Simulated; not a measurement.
# Ge2NH (singlet): the correlation ladder at a displaced geometry (v1), cc-pVDZ

One table from this session's results is given with a row withheld; the runs are named, their logs left out.

Computed with an electronic-structure code, Gaussian basis. Level: cc-pVDZ, core rule «outside noble gas», up to 29 orbitals frozen.

Plan: UHF; CCSD(T) on RHF; CCSD(T) on UHF; BCCD(T) on RHF; CISD; CCSDT(Q) on RHF; CCSDT(Q) on UHF; CASSCF and MRCISD+Q, 8 electrons in 8 orbitals; CASSCF and NEVPT2, 8 electrons in 8 orbitals.

22 further runs of the same task are left out: 9 that didn't finish, 13 set aside as unsound or not needed.

### What is computed

The geometry is a PBE0/def2-TZVP stationary point (not a proven minimum) with its atoms shifted at random (size 0.040 Å). No spin-orbit coupling is included. The filled d shell of Ge may be among the frozen orbitals whatever the setting's name suggests; the logs give the count.

4 atoms, charge 0, spin multiplicity 1.

Atoms are counted from 1 here; the program's logs count them from 0.

Bond lengths: Ge1–Ge2 2.343 Å, Ge2–N3 1.736 Å, N3–H4 0.957 Å. Angles: Ge1–Ge2–N3 171.3°, Ge2–N3–H4 116.7°.

The first run:

Contents of in.yaml:

```yaml
crystal:
  periodic: [false, false, false]
  atoms:
    - {symbol: Ge, position_ang: [0.002329, -0.123668, 2.751996]}
    - {symbol: Ge, position_ang: [0.001489, -0.072427, 0.409707]}
    - {symbol: N, position_ang: [0.049466, -0.294314, -1.311590]}
    - {symbol: H, position_ang: [-0.053284, 0.490409, -1.850112]}
basis:
  gaussian: {orbitals: cc-pVDZ}
magnetization: {spin_polarized: true, initial_magnetization: 0}
hamiltonian: {xc: hf}
output: {orbitals: {seedname: orbitals}}
```

Started as:

```
dft run in.yaml --threads 1 --pin off --events-out ev --progress --plain --max-ram 2393MiB
```

Steps of the session up to this table: UHF; CCSD(T) on RHF; CCSD(T) on UHF; BCCD(T) on RHF; CISD; CCSDT(Q) on RHF; CCSDT(Q) on UHF; CASSCF and MRCISD+Q, 8 electrons in 8 orbitals; CASSCF and NEVPT2, 8 electrons in 8 orbitals.

One table of the session follows, with a row left open; its other results are not shown here.

It belongs to the step «Misses and costs». 

| method | from RCCSDT(Q) (kcal/mol) |
| --- | --- |
| RHF | +239.71 |
| UHF | +217.22 |
| RMP2 | +30.81 |
| UMP2 | +43.98 |
| RCCSD | +16.08 |
| UCCSD | +11.85 |
| RCCSD(T) | +3.12 |
| UCCSD(T) | +1.10 |
| BCCD(T) | +3.10 |
| RCCSDT | +2.25 |
| UCCSDT | ? |
| RCCSDT(Q) | 0 |
| UCCSDT(Q) | -6.35 |

**Question.** Estimate the row for UCCSDT.

As computed: from RCCSDT(Q) (kcal/mol): -3.11. In the column «from RCCSDT(Q) (kcal/mol)» it lies between UCCSDT(Q) (-6.35) and RCCSDT(Q) (0).

Not comparable, so not listed: CISD; CASSCF and NEVPT2, 8 electrons in 8 orbitals (they don't share determinant, frozen orbitals or solution with the rows shown, or repeat one).

To keep in mind: The determinant is far from a pure spin state, so its energy mixes those of several spin states (harmless only where they are near-degenerate, as at dissociation). Left out of the table: CASSCF frontier, MRCISD frontier, MRCISD+Q frontier (the active space lost an orbital or holds another state than full CI finds). The program flags UCCSD(T), UCCSDT(Q) as in doubt, so those rows may rest on another solution; read them beside their warnings. Warnings: restricted reference is unstable; spin contamination; large T1 diagnostic. Restricted and unrestricted rows rest on different reference determinants; where their highest levels disagree by more than a few hundredths of an eV, they describe different states and don't form one ladder. Warnings in the runs' records: passed over end, large orbital response.

Run times: 9 timed runs behind this (inputs of 4 atoms) took 6.5 s to 6.1 min of wall time each (median 55 s), on one thread of Arm Neoverse V2. For example: BCCD(T)/cc-pVDZ, 10 s; CCSD(T)/cc-pVDZ (2 runs), 14 s to 1.9 min each; CCSDT(Q)/cc-pVDZ (2 runs), 67 s to 6.1 min each. This isn't a like-for-like benchmark. The hosts were shared, and the program was a development build.
